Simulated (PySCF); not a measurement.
# GaHCl (SMILES [Cl][GaH]) at UCAM-B3LYP/cc-pVQZ

Aim: the vertical ionisation energy of GaHCl at UCAM-B3LYP/cc-pVQZ, from 2 runs. 

Program for the calculation: PySCF 2.14.0.

## (1) Starting point

GaHCl: 3 atoms, total charge 0, spin state doublet. SMILES: `[Cl][GaH]`. The coordinates come from a PBE0-D4/def2-TZVP relaxation.

Bond lengths: Cl1–Ga2 2.168 Å, Ga2–H3 1.604 Å. Angles: Cl1–Ga2–H3 115.5°.

## (2) A single-point energy at UCAM-B3LYP/cc-pVQZ

Contents of geometry.xyz:

```xyz
3
ClGaH
Cl     1.530700    -0.191300     0.805700
Ga    -0.331100    -0.583500    -0.232800
H     -1.210500     0.710000    -0.586300
```

Contents of run.py:

```python
from pyscf import gto, dft

system = gto.M(
    atom='geometry.xyz',
    verbose=3,
    spin=1,
    charge=0,
    basis='cc-pvqz',
    max_memory=1860,
)

calc0 = dft.UKS(system, xc='cam-b3lyp')
calc0.grids.level = 4
calc0.conv_tol = 1e-10
calc0.kernel()
if not calc0.converged:
    calc0 = calc0.newton().run(calc0.mo_coeff, calc0.mo_occ)

e_tot = calc0.e_tot
print('E(%s) = %.9f' % ('CAM-B3LYP', e_tot))
```

Started as:

```sh
$ OMP_NUM_THREADS=1 python run.py
```

Output:

```text
converged SCF energy = -2385.8614703001  <S^2> = 0.75581081  2S+1 = 2.0058024
E(CAM-B3LYP) = -2385.861470300
```

Run time: 2.2 min. Hardware: 1 thread of Intel Xeon Platinum 8488C (Sapphire Rapids), shared host; peak memory 1.1 GiB.

## (3) The singlet cation, same level

Contents of job.py:

```python
from pyscf import gto, dft

molecule = gto.Mole()
molecule.atom = [
    ('Cl', (1.530700, -0.191300, 0.805700)),
    ('Ga', (-0.331100, -0.583500, -0.232800)),
    ('H', (-1.210500, 0.710000, -0.586300)),
]
molecule.basis = 'cc-pvqz'
molecule.spin = 0
molecule.max_memory = 1860
molecule.charge = 1
molecule.verbose = 3
molecule.build()

mf = dft.RKS(molecule)
mf.xc = 'cam-b3lyp'
mf.grids.level = 4
mf.conv_tol = 1e-10
mf.kernel()
if not mf.converged:
    mf = mf.newton().run(mf.mo_coeff, mf.mo_occ)

etot = mf.e_tot
print('E = %.10f Eh' % etot)
```

Started as:

```sh
$ OMP_NUM_THREADS=1 python job.py
```

Output:

```text
converged SCF energy = -2385.53902004418
E = -2385.5390200442 Eh
```

Run time: 2.2 min. Hardware: 1 thread of Intel Xeon Platinum 8488C (Sapphire Rapids), shared host; peak memory 1.1 GiB.

## (4) Summary of results

At UCAM-B3LYP/cc-pVQZ:

| quantity | value |
| --- | --- |
| doublet GaHCl: total energy | -2385.86147 Eh |
| doublet GaHCl: dipole moment | 2.10 D |
| doublet GaHCl: HOMO energy (highest over α and β) | -7.59 eV |
| doublet GaHCl: LUMO energy (lowest over α and β) | -2.34 eV |
| doublet GaHCl: ⟨S²⟩ | 0.756 |
| singlet cation: total energy | -2385.53902 Eh |
| singlet cation: HOMO energy | -16.59 eV |
| singlet cation: LUMO energy | -9.93 eV |
| singlet cation: HOMO–LUMO gap | 6.66 eV |
| vertical ionisation energy (to the singlet cation) | 8.774 eV |

What this shows: The vertical ionisation energy comes to 8.77 eV (847 kJ/mol). Only the singlet of the ionised species was computed; a triplet could lie lower. Mulliken charges (doublet GaHCl) run from -0.32 on Cl1 to +0.31 on Ga2; in a basis this large or diffuse they mean little. Mulliken charges (singlet cation) run from -0.02 on Cl1 to +0.79 on Ga2; in a basis this large or diffuse they mean little.
